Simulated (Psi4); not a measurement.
**MP2/cc-pwCVTZ (density fitting, density fitting for correlation, sweep point 5) run of Be2H4 ((HBe-mu-H)2)**

Aim: the electronic atomisation energy of Be2H4 ((HBe-mu-H)2) at MP2/cc-pwCVTZ (density fitting, density fitting for correlation, sweep point 5), from 3 runs. 

The results are computed with Psi4 1.11.

### 1 The system as given

Be2H4: 6 atoms, total charge 0, spin state singlet. Geometry: a GFN2-xTB relaxation, a rough one for these elements and not checked as a minimum.

Bond lengths: Be1–H2 1.292 Å, Be1–H3 1.475 Å, H3–Be4 1.481 Å, Be4–H5 1.293 Å, Be1–H6 1.483 Å, Be4–H6 1.475 Å. Angles: Be1–H3–Be4 87.5°, Be1–H6–Be4 87.4°, H2–Be1–H3 134.0°, H2–Be1–H6 133.5°, H3–Be1–H6 92.5°, H3–Be4–H5 133.5°, H3–Be4–H6 92.6°, H5–Be4–H6 133.9°.

### 2 The energy at MP2/cc-pwCVTZ (density fitting, density fitting for correlation, sweep point 5)

File be2h4.in:

```
memory 1600 MB

molecule {
  0 1
  Be    -0.88301233     1.71080686     0.15892597
  H     -1.98120777     3.88021245     0.37953259
  H     -1.78822893    -0.92488866     0.14724746
  Be     0.88072576    -1.71001317    -0.16406602
  H      1.98423133    -3.88083606    -0.35740390
  H      1.78749194     0.92471858    -0.16423610
  units au
  symmetry c1
}

set basis cc-pwCVTZ
set reference rhf
set puream true
set scf_type df
set num_frozen_docc 0

E = energy('mp2')
```

Started as:

```bash
$ psi4 be2h4.in be2h4.out -n 1
```

be2h4.out:

```text
Psi4 1.11 release

   => Loading Basis Set <=

    Name: CC-PWCVTZ
    Role: ORBITAL
    Keyword: BASIS

         ---------------------------------------------------------
                                   SCF
                              RHF Reference
                        1 Threads,   1525 MiB Core
         ---------------------------------------------------------

  ==> Geometry <==

    Molecular point group: c1
    Full point group: C1

    Geometry (in Bohr), charge = 0, multiplicity = 1:

[... 93 lines left out ...]
                           Total Energy        Delta E     RMS |[F,P]|
[... 3 lines left out ...]
   @DF-RHF iter   2:   -31.58294494163106   -7.43659e-03   1.38608e-04 ADIIS/DIIS
[... 2 lines left out ...]
   @DF-RHF iter   5:   -31.58344959332777   -8.27687e-08   1.65620e-07 DIIS
[... 2 lines left out ...]
  Energy and wave function converged.
[... 30 lines left out ...]
    Nuclear Repulsion Energy =             15.6068017943048449
[... 2 lines left out ...]
    Total Energy =                        -31.5834495941940929
[... 16 lines left out ...]
 Dipole Z            :         -0.0162136            0.0069647           -0.0092489
[... 40 lines left out ...]
	-----------------------------------------------------------
	 ==================> DF-MP2 Energies <====================
	-----------------------------------------------------------
	 Reference Energy          =     -31.5834495941940929 [Eh]
	 Singles Energy            =      -0.0000000000000000 [Eh]
	 Same-Spin Energy          =      -0.0137710063062886 [Eh]
	 Opposite-Spin Energy      =      -0.1995661802989790 [Eh]
	 Correlation Energy        =      -0.2133371866052676 [Eh]
	 Total Energy              =     -31.7967867807993620 [Eh]
	-----------------------------------------------------------
	 ================> DF-SCS-MP2 Energies <==================
	-----------------------------------------------------------
	 SCS Same-Spin Scale       =       0.3333333333333333 [-]
	 SCS Opposite-Spin Scale   =       1.2000000000000000 [-]
	 SCS Same-Spin Energy      =      -0.0045903354354295 [Eh]
	 SCS Opposite-Spin Energy  =      -0.2394794163587748 [Eh]
	 SCS Correlation Energy    =      -0.2440697517942043 [Eh]
	 SCS Total Energy          =     -31.8275193459882964 [Eh]
	-----------------------------------------------------------

	total time  =          0 seconds =       0.00 minutes

    Psi4 run time: 0:00:01.68
```

Run time: 3 s. Hardware: 1 thread of Intel Xeon Platinum 8259CL at 2.50GHz (Skylake/Cascade Lake), shared host; peak memory 0.31 GiB.

### 3 The Be atom

File calc.dat:

```
memory 1600 MB

molecule geom {
  Be     0.00000000     0.00000000     0.00000000
  units bohr
  symmetry c1
}

set {
  basis           cc-pwCVTZ
  puream          true
  scf_type        df
  num_frozen_docc 0
}

energy_value, wavefunction = energy('mp2', return_wfn=True)
```

Started as:

```bash
$ psi4 -i calc.dat -o calc.out -n 1
```


```text
[...]
  Running in c1 symmetry.
[...]
  Nuclear repulsion =    0.000000000000000
[...]
   @DF-RHF iter   3:   -14.55854320843077   -2.66581e-01   1.69358e-03 DIIS/ADIIS
[...]
   @DF-RHF iter   6:   -14.57287718803916   -1.14489e-06   2.00098e-06 DIIS
[...]
```

It took 1.9 s on 1 thread of Intel Xeon Platinum 8259CL at 2.50GHz (Skylake/Cascade Lake), shared host; peak memory 0.24 GiB.

### 4 The H atom: a single-point energy at UHF/cc-pwCVTZ (density fitting, sweep point 5)

File input.dat:

```
memory 1600 mb

molecule mol {
  0 2
  H      0.00000000     0.00000000     0.00000000
  units au
  symmetry c1
}

set basis cc-pwCVTZ
set reference uhf
set puream true
set scf_type df
set maxiter 150

energy('scf')
print_variables()
```

Run the same way, it converges to -0.49981 Eh (log not shown).

### 5 What came out

At MP2/cc-pwCVTZ (density fitting, density fitting for correlation, sweep point 5):

| quantity | value |
| --- | --- |
| molecule: total energy | -31.79679 Eh |
| molecule: HOMO energy (Hartree–Fock orbitals) | -12.29 eV |
| molecule: LUMO energy (Hartree–Fock orbitals) | 0.47 eV |
| molecule: HOMO–LUMO gap (Hartree–Fock orbitals) | 12.76 eV |
| molecule: correlation energy | -213.3 mEh |
| Be atom: total energy | -14.63926 Eh |
| Be atom: HOMO energy (Hartree–Fock orbitals) | -8.42 eV |
| Be atom: LUMO energy (Hartree–Fock orbitals) | 1.36 eV |
| Be atom: HOMO–LUMO gap (Hartree–Fock orbitals) | 9.77 eV |
| Be atom: correlation energy | -66.4 mEh |
| H atom: total energy | -0.49981 Eh |
| H atom: dipole moment | 0.00 D |
| H atom: HOMO energy (highest over α and β) | -13.60 eV |
| H atom: ⟨S²⟩ | 0.750 |
| electronic atomisation energy | 14.123 eV |

In words: Taking the molecule apart into free atoms costs 14.12 eV (1363 kJ/mol), before zero-point energy and without spin-orbit coupling.
